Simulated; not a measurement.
# BaAlCd4: a trial structure relaxed

Aim: relax BaAlCd4 from this start, MgInCu4 type (F-43m, No. 216), and see where it ends.


Computed with an electronic-structure code (DFT PBE, scalar-relativistic, plane waves, PAW, unless a step's input says otherwise).

### 1 Starting point

Symmetry: F-43m, No. 216, cubic system. Conventional cell: a = 8.240 Å, b = 8.240 Å, c = 8.240 Å, α = 90.00°, β = 90.00°, γ = 90.00°. Around Ba (site symmetry -43m) lie 12 Cd at 3.42 Å and 4 Al at 3.57 Å. Al (site symmetry -43m) is surrounded by 12 Cd at 3.42 Å and 4 Ba at 3.57 Å. Cd (site symmetry 3m) is surrounded by 6 Cd at 2.91 Å.

As a file:

```cif
data_structure
_symmetry_space_group_name_H-M 'P 1'
_symmetry_Int_Tables_number 1
_cell_length_a 5.8269
_cell_length_b 5.8269
_cell_length_c 5.8269
_cell_angle_alpha 60.000
_cell_angle_beta 60.000
_cell_angle_gamma 60.000
_cell_volume 139.89
loop_
_atom_site_label
_atom_site_type_symbol
_atom_site_fract_x
_atom_site_fract_y
_atom_site_fract_z
_atom_site_occupancy
Ba1 Ba 0.00000 0.00000 0.00000 1
Al1 Al 0.75000 0.75000 0.75000 1
Cd1 Cd 0.37500 0.87500 0.37500 1
Cd2 Cd 0.37500 0.37500 0.87500 1
Cd3 Cd 0.37500 0.37500 0.37500 1
Cd4 Cd 0.87500 0.37500 0.37500 1
```

### 2 A first look at the start

Input file input.yaml:

```yaml
crystal:
  lattice:
    - [0.0, 4.1202271067, 4.1202271067]
    - [4.1202271067, 0.0, 4.1202271067]
    - [4.1202271067, 4.1202271067, 0.0]
  atoms:
    - { symbol: Ba, position: [0.0, 0.0, 0.0] }
    - { symbol: Al, position: [0.75, 0.75, 0.75] }
    - { symbol: Cd, position: [0.375, 0.875, 0.375] }
    - { symbol: Cd, position: [0.375, 0.375, 0.875] }
    - { symbol: Cd, position: [0.375, 0.375, 0.375] }
    - { symbol: Cd, position: [0.875, 0.375, 0.375] }
basis:
  ecutwfc: 420
kpoints:
  mp_grid: { grid: [4, 4, 4] }
hamiltonian:
  xc: pbe
scf:
  occupations: { method: gaussian, width: 0.1 }
  lower_state_search: "off"
output:
  forces: true
  stress: true
  eigenvalues: true
```

Command:

```sh
> dft run input.yaml --threads 1 --pin off --max-ram 2560MiB --backend cpu --events-out ev --progress --plain --runs-dir out
```

The log of the run, cut to the lines that bear on the results:

```text
[...]
SCF converged after 6 iterations
Free energy (F): -39504.471529 eV
[...]
E sigma→0 (E₀):  -39504.460222 eV
Entropy (-TS):   -0.022613 eV (-3.769 meV/atom)
Fermi energy:    13.032872 eV
[...]
--- Forces (eV/Å), atoms counted from 1 ---
  atom   1  Ba     0.00000000     0.00000000     0.00000000
  atom   2  Al     0.00000000    -0.00000000    -0.00000000
  atom   3  Cd    -0.08490088     0.08490088    -0.08490088
  atom   4  Cd    -0.08490088    -0.08490088     0.08490088
  atom   5  Cd     0.08490088     0.08490088     0.08490088
  atom   6  Cd     0.08490088    -0.08490088    -0.08490088
[...]
--- Stress (GPa, compression-positive) ---
        8.505498      -0.000000      -0.000000
        0.000000       8.505498       0.000000
       -0.000000       0.000000       8.505498
  P = ⅓ Tr σ = 8.5055 GPa (85.055 kbar)
--- Band table (eV; the first three rows and the last of 8) ---
[...]
```

Wall time 5.3 s (1 thread of Arm Neoverse V1, shared host); peak memory 0.36 GiB.

Read-out: pressure 8.5 GPa, largest force 0.15 eV/Å, gap on this mesh none (metal). Stress or forces are large, so a loose relaxation on a coarse mesh comes first.

### 3 Coarse relaxation

input.yaml, as its differences from that of step 2:

```diff
@@ -25 +25,6 @@
   eigenvalues: true
+relax:
+  adjacent_minimum: "off"
+  f_tol: 0.04
+  max_steps: 70
+  cell: { stress_tol: 0.4 }
```

Command:

```sh
> dft run input.yaml --threads 1 --pin off --max-ram 2560MiB --backend cpu --events-out ev --progress --plain --runs-dir out
```

The log of the run:

```text
Warning: RAYON_NUM_THREADS=1 ignored (pool sized by the plan → 1); use --threads N
Engine: dft, aarch64-unknown-linux-gnu
Pseudopotentials: kind: paw
Pseudopotential: Ba, paw, valence charge 10, recommended cutoff 420 eV (normal), Ba.paw
Pseudopotential: Al, paw, valence charge 3, recommended cutoff 420 eV (normal), Al.paw
Pseudopotential: Cd, paw, valence charge 20, recommended cutoff 420 eV (normal), Cd.paw
Functional definition: PBE
  parameter kappa = 0.804
  parameter beta = 0.06672455060314922
  exchange = pbe_x(kappa = kappa, mu = beta*pi^2/3)
  correlation = pbe_c(beta = beta)
Crystal: 6 atoms, lattice volume = 139.892 Å³
Basis set: ecut = 420 eV, 2733 PW (Γ), exchange–correlation on 80×80×80 points (8 copies of the dense FFT grid, shifted against one another)
Bands: 56, of which v1, the nominal top of the filled ones, is band 47 counted from 1 (46 counted from 0)
Symmetry: 24 space group operations
Space group: F-43m (ITA 216), of the structure as read, at distance tolerance 5.2e-5 Å
k-points: 8 of 64 (time reversal used)
Non-local potential: Ba, projectors of the file, l = 0: 3, l = 1: 2, l = 2: 2, l = 3: 2
Non-local potential: Al, projectors of the file, l = 0: 2, l = 1: 2, l = 2: 1
Non-local potential: Cd, projectors of the file, l = 0: 3, l = 1: 2, l = 2: 2, l = 3: 1
PAW form: soft (Blöchl's): semilocal exchange-correlation on the pseudo side does not see the compensation charge
PAW one-centre angular grid: Ba, 194 points (default); XC on 64 Gauss nodes
PAW one-centre angular grid: Al, 110 points (default); XC on 64 Gauss nodes
PAW one-centre angular grid: Cd, 590 points (default); XC on 64 Gauss nodes
Initial density: superposition of atomic densities (neutral atoms: chi_scale 0, normalization atom), corrected by the library's trained network
Initial wavefunctions: pseudopotential atomic-orbital guess
Functional: x = pbe(κ = 0.804, μ = 0.2195149727645171), c = pbe(β = 0.06672455060314922)
SCF iter   1: F=—  HF=-39504.474543 eV  |F-HF|=—  |Δ(HF+E_count)|=         —  Δρ=2.04e-3  dr2=1.40e-2  ethr=1.77e-3  ⟨swp⟩=8.1  Hψ=1775  notcnv=0  defer=5
preconditioner: auto → Resta (q_TF=auto, 2.549 Å⁻¹)  ε∞=5.7  [insulator: Δε(μ)=0.193 eV  Ē_g=11.168 eV  σ=0.100 eV  W_gap=0.64  n_scr=50 (ndim 8)  ℏωp=24.1 eV  f_vac=0.000  D(μ)=4.39/eV (n_scr^D=26)  ε∞_Penn≈5.7]
SCF iter   2: F=—  HF=-39504.472545 eV  |F-HF|=—  |Δ(HF+E_count)|=   2.00e-3  Δρ=1.08e-3  dr2=3.61e-3  ethr=1.51e-5  ⟨swp⟩=2.4  Hψ=860  notcnv=0  defer=5
SCF iter   3: F=—  HF=-39504.471534 eV  |F-HF|=—  |Δ(HF+E_count)|=   1.01e-3  Δρ=4.40e-4  dr2=4.29e-4  ethr=3.88e-6  ⟨swp⟩=2.0  Hψ=606  notcnv=0  defer=5
SCF iter   4: F=—  HF=-39504.471399 eV  |F-HF|=—  |Δ(HF+E_count)|=   1.35e-4  Δρ=9.87e-5  dr2=2.69e-5  ethr=4.61e-7  ⟨swp⟩=2.0  Hψ=636  notcnv=0  defer=5
SCF iter   5: F=—  HF=-39504.471529 eV  |F-HF|=—  |Δ(HF+E_count)|=   1.30e-4  Δρ=2.30e-5  dr2=8.71e-7  ethr=2.90e-8  ⟨swp⟩=2.0  Hψ=770  notcnv=0  defer=5
SCF iter   6: F=-39504.471529 eV  HF=-39504.471529 eV  |F-HF|=1.82e-8  |Δ(HF+E_count)|=   1.74e-8  Δρ=6.12e-6  dr2=6.91e-8  ethr=1.08e-10  ⟨swp⟩=10.6  Hψ=2245  notcnv=0
SCF 1 converged in 6 iterations: F = -39504.471529 eV  dr2 = 6.91e-8
relax step   1: F+E_penalty+E_count = -39504.47152903 eV  Δ(F+E_penalty+E_count) = +0.000e0 eV  max|allowed force component| = 8.490e-2 eV/Å  Δτ_max = 0.0000 Å  P = +8.505 GPa  Ω = 139.892 Å³  (6 SCF iters, dr2 threshold 1.00e-7 eV, accepted)
Crystal: 6 atoms, lattice volume = 161.365 Å³
Basis set: ecut = 420 eV, 3143 PW (Γ), exchange–correlation on 80×80×80 points (8 copies of the dense FFT grid, shifted against one another)
Initial density: handed on by an earlier stage of this run
Initial wavefunctions: those handed on with the density
iter 1 solved again at ethr=4.16e-4 eV; its pass at ethr=3.10e-3 eV (dr2=3.87e-1 eV) is discarded
SCF iter   1: F=—  HF=-39505.168431 eV  |F-HF|=—  |Δ(HF+E_count)|=         —  Δρ=9.52e-3  dr2=3.87e-1  ethr=4.16e-4  ⟨swp⟩=2.1  Hψ=2980  notcnv=0
preconditioner: auto → Resta (q_TF=auto, 2.489 Å⁻¹)  ε∞=5.2  [insulator: Δε(μ)=0.273 eV  Ē_g=10.924 eV  σ=0.100 eV  W_gap=0.63  n_scr=50 (ndim 8)  ℏωp=22.5 eV  f_vac=0.000  D(μ)=4.12/eV (n_scr^D=26)  ε∞_Penn≈5.2]
SCF iter   2: F=—  HF=-39505.067208 eV  |F-HF|=—  |Δ(HF+E_count)|=   1.01e-1  Δρ=3.82e-3  dr2=7.68e-2  ethr=4.16e-4  ⟨swp⟩=3.6  Hψ=874  notcnv=0
SCF iter   3: F=—  HF=-39505.042113 eV  |F-HF|=—  |Δ(HF+E_count)|=   2.51e-2  Δρ=1.31e-3  dr2=8.57e-3  ethr=8.26e-5  ⟨swp⟩=2.6  Hψ=622  notcnv=0  defer=4
SCF iter   4: F=—  HF=-39505.039346 eV  |F-HF|=—  |Δ(HF+E_count)|=   2.77e-3  Δρ=4.36e-4  dr2=3.53e-4  ethr=9.21e-6  ⟨swp⟩=2.0  Hψ=832  notcnv=0  defer=4
SCF iter   5: F=—  HF=-39505.039293 eV  |F-HF|=—  |Δ(HF+E_count)|=   5.29e-5  Δρ=8.39e-5  dr2=1.06e-5  ethr=3.80e-7  ⟨swp⟩=2.1  Hψ=799  notcnv=0  defer=4
SCF iter   6: F=-39505.039294 eV  HF=-39505.039294 eV  |F-HF|=5.54e-8  |Δ(HF+E_count)|=   7.45e-7  Δρ=1.36e-5  dr2=3.37e-7  ethr=6.45e-10  ⟨swp⟩=9.6  Hψ=3118  notcnv=0
SCF 2 converged in 6 iterations: F = -39505.039294 eV  dr2 = 3.37e-7
relax step   2: F+E_penalty+E_count = -39505.03929383 eV  Δ(F+E_penalty+E_count) = -5.678e-1 eV  max|allowed force component| = 2.483e-2 eV/Å  Δτ_max = 0.0143 Å  P = +0.983 GPa  Ω = 161.365 Å³  energy of the carried Pulay correction = -5.855e-3 eV  (6 SCF iters, dr2 threshold 6.00e-7 eV, accepted)
Crystal: 6 atoms, lattice volume = 164.676 Å³
Basis set: ecut = 420 eV, 3215 PW (Γ), exchange–correlation on 80×80×80 points (8 copies of the dense FFT grid, shifted against one another)
iter 1 solved again at ethr=7.51e-6 eV; its pass at ethr=3.10e-3 eV (dr2=6.99e-3 eV) is discarded
SCF iter   1: F=—  HF=-39505.053571 eV  |F-HF|=—  |Δ(HF+E_count)|=         —  Δρ=1.20e-3  dr2=6.66e-3  ethr=7.51e-6  ⟨swp⟩=3.2  Hψ=2579  notcnv=0
preconditioner: auto → Resta (q_TF=auto, 2.480 Å⁻¹)  ε∞=5.4  [insulator: Δε(μ)=0.207 eV  Ē_g=10.589 eV  σ=0.100 eV  W_gap=0.62  n_scr=50 (ndim 8)  ℏωp=22.2 eV  f_vac=0.000  D(μ)=4.10/eV (n_scr^D=26)  ε∞_Penn≈5.4]
SCF iter   2: F=—  HF=-39505.051837 eV  |F-HF|=—  |Δ(HF+E_count)|=   1.73e-3  Δρ=4.85e-4  dr2=1.35e-3  ethr=7.16e-6  ⟨swp⟩=2.1  Hψ=764  notcnv=0
SCF iter   3: F=—  HF=-39505.051418 eV  |F-HF|=—  |Δ(HF+E_count)|=   4.19e-4  Δρ=1.64e-4  dr2=1.41e-4  ethr=1.45e-6  ⟨swp⟩=2.0  Hψ=784  notcnv=0
SCF iter   4: F=—  HF=-39505.051444 eV  |F-HF|=—  |Δ(HF+E_count)|=   2.62e-5  Δρ=5.60e-5  dr2=6.18e-6  ethr=1.52e-7  ⟨swp⟩=2.5  Hψ=772  notcnv=0
SCF iter   5: F=-39505.051443 eV  HF=-39505.051443 eV  |F-HF|=6.37e-9  |Δ(HF+E_count)|=   9.83e-7  Δρ=1.11e-5  dr2=1.59e-7  ethr=6.45e-10  ⟨swp⟩=7.6  Hψ=2942  notcnv=0
SCF 3 converged in 5 iterations: F = -39505.051443 eV  dr2 = 1.59e-7
relax step   3: F+E_penalty+E_count = -39505.05144326 eV  Δ(F+E_penalty+E_count) = -1.215e-2 eV  max|allowed force component| = 7.265e-4 eV/Å  Δτ_max = 0.0040 Å  P = +0.252 GPa  Ω = 164.676 Å³  energy of the carried Pulay correction = -6.685e-3 eV  (5 SCF iters, dr2 threshold 6.00e-7 eV, accepted)
Basis set: ecut = 420 eV, 3215 PW (Γ), exchange–correlation on 90×90×90 points (8 copies of the dense FFT grid, shifted against one another)
Initial wavefunctions: pseudopotential atomic-orbital guess (no wavefunctions were taken with the density)
iter 1 solved again at ethr=2.61e-7 eV; its pass at ethr=3.10e-3 eV (dr2=2.43e-4 eV) is discarded
SCF iter   1: F=—  HF=-39505.057322 eV  |F-HF|=—  |Δ(HF+E_count)|=         —  Δρ=2.41e-4  dr2=1.54e-5  ethr=2.61e-7  ⟨swp⟩=3.9  Hψ=3071  notcnv=0
preconditioner: auto → Resta (q_TF=auto, 2.480 Å⁻¹)  ε∞=5.4  [insulator: Δε(μ)=0.199 eV  Ē_g=10.549 eV  σ=0.100 eV  W_gap=0.62  n_scr=50 (ndim 8)  ℏωp=22.2 eV  f_vac=0.000  D(μ)=4.10/eV (n_scr^D=26)  ε∞_Penn≈5.4]
SCF iter   2: F=—  HF=-39505.057342 eV  |F-HF|=—  |Δ(HF+E_count)|=   1.96e-5  Δρ=1.19e-4  dr2=3.92e-6  ethr=1.65e-8  ⟨swp⟩=2.0  Hψ=751  notcnv=0
SCF iter   3: F=—  HF=-39505.057488 eV  |F-HF|=—  |Δ(HF+E_count)|=   1.47e-4  Δρ=2.55e-5  dr2=1.79e-7  ethr=4.22e-9  ⟨swp⟩=2.0  Hψ=723  notcnv=0
SCF iter   4: F=—  HF=-39505.057489 eV  |F-HF|=—  |Δ(HF+E_count)|=   2.47e-7  Δρ=2.08e-6  dr2=4.51e-9  ethr=1.92e-10  ⟨swp⟩=2.0  Hψ=816  notcnv=0
SCF iter   5: F=-39505.057489 eV  HF=-39505.057489 eV  |F-HF|=1.46e-11  |Δ(HF+E_count)|=   3.61e-9  Δρ=2.77e-7  dr2=2.04e-10  ethr=4.13e-12  ⟨swp⟩=6.1  Hψ=1846  notcnv=0
SCF 4 converged in 5 iterations: F = -39505.057489 eV  dr2 = 2.04e-10
relax step   4: F+E_penalty+E_count = -39505.05748859 eV  Δ(F+E_penalty+E_count) = -6.045e-3 eV  max|allowed force component| = 7.207e-4 eV/Å  Δτ_max = 0.0000 Å  P = +0.260 GPa  Ω = 164.676 Å³  stress off target by 2.60e-1 GPa  SCF on the basis re-selected at this cell (its energy is not comparable with the rows above)  (5 SCF iters)
basis re-selected at this cell: Δ(F+E_penalty+E_count) = -6.045e-3 eV, ΔP = +0.008 GPa vs the last step (what re-selecting the basis moved, of the pressure what is left beyond the Pulay correction that the steps carried, after the strain that the cell walked since its last selection, with what the two solves' SCF thresholds leave and, on support functions, any second-order correction that the steps lacked; it is no measure of the basis error at this ecutwfc). The dense FFT grid was sized anew with the basis: this SCF ran on 45×45×45 points, the steps before it on 40×40×40, so part of this shift can come from that change (see relax.cell in the input reference). This SCF's stress stands 2.60e-1 GPa from its target on what of the cell is left free (relax.cell.stress_tol is 4.00e-1 GPa) and its largest allowed force component is 7.21e-4 eV/Å (relax.f_tol is 4.00e-2 eV/Å): within both
SCF converged after 5 iterations
Free energy (F): -39505.057489 eV
Harris-Foulkes:  -39505.057489 eV  (|F-HF|=1.46e-11)
Internal energy: -39505.036991 eV  (E = F + TS)
E sigma→0 (E₀):  -39505.047240 eV
Entropy (-TS):   -0.020497 eV (-3.416 meV/atom)
Fermi energy:    10.530531 eV
--- Per-component energies (eV) ---
  E_band       = -1906.080700
  E_kinetic    = 2206.680923
  E_local      = -16331.876761  (includes V_loc(G=0)·N_el)
  E_nonlocal   = 194.764931
  E_hartree    = 7633.120012
  E_xc         = -914.195049
  E_vxc        = -1050.354376  (∫ρ·V_xc dr)
  E_paw        = -22020.256850  (= ΣΔE_a)
  E_vpaw       = -2191.534981  (= ΣTr[D̂ρ^β])
  E_aug_tail   = 0.000049  (compensation charges beyond the density's cutoff)
  E_ewald      = -10273.274247
  E_smearing   = -0.020497  (= −TS)
  E_closure    = -0.000000  (closes the sum)
  Σ components = -39505.057489   (vs F -39505.057489, Δ=0.00e0)
--- Forces (eV/Å), atoms counted from 1 ---
  atom   1  Ba    -0.00000000    -0.00000000    -0.00000000
  atom   2  Al    -0.00000000    -0.00000000    -0.00000000
  atom   3  Cd     0.00072071    -0.00072071     0.00072071
  atom   4  Cd     0.00072071     0.00072071    -0.00072071
  atom   5  Cd    -0.00072071    -0.00072071    -0.00072071
  atom   6  Cd    -0.00072071     0.00072071     0.00072071
  max |Σ_I F_I| component: 1.60e-16 eV/Å
--- Stress (GPa, compression-positive) ---
        0.259902      -0.000000      -0.000000
       -0.000000       0.259902       0.000000
       -0.000000       0.000000       0.259902
  P = ⅓ Tr σ = 0.2599 GPa (2.599 kbar)
--- Band table (eV; the first three rows and the last of 8) ---
  k-point 0: bands = ["-92.3529", "-92.3504", "-92.3504", "-92.3504", "-53.4166", "-53.4095", "-53.4095", "-53.4095", "-53.4072", "-53.4072", "-53.3947", "-53.3947", "-53.3947", "-53.3801", "-53.3801", "-53.3801", "-17.7374", "-3.0485", "-3.0485", "-3.0485", "0.8285", "1.2128", "1.2128", "1.2128", "1.3005", "1.3005", "1.6044", "1.6044", "1.6044", "1.9557", "1.9557", "1.9557", "1.9998", "1.9998", "2.0888", "2.0888", "2.0888", "2.4294", "2.4294", "2.4294", "3.1256", "7.9135", "8.8557", "8.8557", "8.8557", "9.2181", "10.2511", "10.2511", "10.2511", "10.3662", "10.3662", "13.3211", "13.3211", "13.3211", "16.0048", "16.0048"]
  k-point 1: bands = ["-92.3526", "-92.3507", "-92.3504", "-92.3504", "-53.4138", "-53.4086", "-53.4086", "-53.4078", "-53.4059", "-53.4059", "-53.3964", "-53.3964", "-53.3947", "-53.3846", "-53.3807", "-53.3807", "-17.7370", "-3.0692", "-3.0480", "-3.0480", "0.9418", "1.2519", "1.2705", "1.2705", "1.3953", "1.3953", "1.5764", "1.6391", "1.6391", "1.9010", "1.9010", "1.9482", "1.9533", "1.9849", "1.9849", "2.0817", "2.0817", "2.2609", "2.2609", "2.4294", "3.5663", "6.5363", "8.0307", "8.7243", "8.7243", "9.7582", "9.7582", "10.0613", "11.6652", "11.6652", "11.9646", "12.9970", "13.2343", "13.2343", "15.5749", "15.5749"]
  k-point 2: bands = ["-92.3523", "-92.3510", "-92.3504", "-92.3504", "-53.4123", "-53.4083", "-53.4083", "-53.4020", "-53.4020", "-53.4018", "-53.4001", "-53.4001", "-53.3947", "-53.3921", "-53.3812", "-53.3812", "-17.7366", "-3.0892", "-3.0474", "-3.0474", "1.0509", "1.2955", "1.2955", "1.3732", "1.5566", "1.6257", "1.6257", "1.7197", "1.7252", "1.7252", "1.8013", "1.8013", "1.9009", "1.9009", "1.9510", "2.0271", "2.0271", "2.1002", "2.1002", "2.4293", "4.6443", "4.9397", "7.7427", "8.5068", "8.5068", "10.0941", "10.1153", "10.1153", "11.6356", "11.6356", "13.0951", "14.2767", "14.2767", "14.3052", "15.0780", "15.0780"]
  k-point 7: bands = ["-92.3518", "-92.3515", "-92.3504", "-92.3504", "-53.4068", "-53.4067", "-53.4066", "-53.4065", "-53.4018", "-53.4006", "-53.4003", "-53.3991", "-53.3956", "-53.3944", "-53.3828", "-53.3828", "-17.7363", "-3.0705", "-3.0662", "-3.0574", "1.3386", "1.3596", "1.3620", "1.3751", "1.5654", "1.5841", "1.5944", "1.6315", "1.7236", "1.7419", "1.8104", "1.8126", "1.8254", "1.8648", "1.9499", "1.9604", "2.0683", "2.0838", "2.1417", "2.1437", "5.2333", "5.5540", "5.7926", "7.2562", "9.4923", "9.8206", "11.0769", "11.2102", "12.1228", "12.7923", "12.9886", "13.2840", "13.5618", "14.6641", "14.8811", "14.9654"]
--- Relaxed structure (3 steps of the walk, 3 accepted, 1 SCFs on fresh bases) ---
  F+E_penalty+E_count = -39505.05748859 eV   max|allowed force component| = 7.207e-4 eV/Å   (the final SCF, on the basis selected at the relaxed cell)
  cell:  # Å, volume = 164.6761 Å³
    - [-2.3438711351319716e-33, 4.3504434158991145, 4.3504434158991145]
    - [4.3504434158991145, 7.6430580493433856e-34, 4.3504434158991145]
    - [4.3504434158991145, 4.3504434158991145, 3.413899262040046e-33]
  atoms:
    - { symbol: Ba, position: [8.77137873235558e-20, 3.5085514929422724e-20, -1.7542757464711193e-19] }
    - { symbol: Al, position: [0.7499999999999999, 0.7499999999999999, 0.7499999999999999] }
    - { symbol: Cd, position: [0.37571709703140116, 0.8728487089057961, 0.3757170970314011] }
    - { symbol: Cd, position: [0.37571709703140116, 0.37571709703140116, 0.8728487089057961] }
    - { symbol: Cd, position: [0.37571709703140116, 0.37571709703140116, 0.37571709703140116] }
    - { symbol: Cd, position: [0.8728487089057961, 0.37571709703140116, 0.3757170970314011] }
```

Run time: 28 s. Hardware: 1 thread of Arm Neoverse V1, shared host; peak memory 0.41 GiB.

Relaxation path:

```
step  energy from step 1 (eV/cell)  largest force component (eV/Å)  pressure (GPa)  volume (Å³)
   1                        0.0000                          0.0849            8.51       139.89
   2                       -0.5678                          0.0248            0.98       161.36
   3                       -0.5799                          0.0007            0.25       164.68
   4                       -0.5860                          0.0007            0.26       164.68
```

Step 1 is the start. Step 4 repeats the geometry before it on a plane-wave basis chosen anew for that cell, so its energy need not be comparable with the rows above.

Lengths and angles in the start's conventional setting:

|  | before | after | change |
| --- | --- | --- | --- |
| a (Å) | 8.240 | 8.701 | +5.6 % |
| b (Å) | 8.240 | 8.701 | +5.6 % |
| c (Å) | 8.240 | 8.701 | +5.6 % |
| volume (Å³/atom) | 23.32 | 27.45 | +17.7 % |
| shortest distance (Å) | 2.913 | 3.059 | +5.0 % |
| space group (0.01 Å) | F-43m | F-43m | same |

The run keeps the 24 symmetry operations of the start, so it could not have lowered the symmetry.

(Continued in part 2 of 2.)
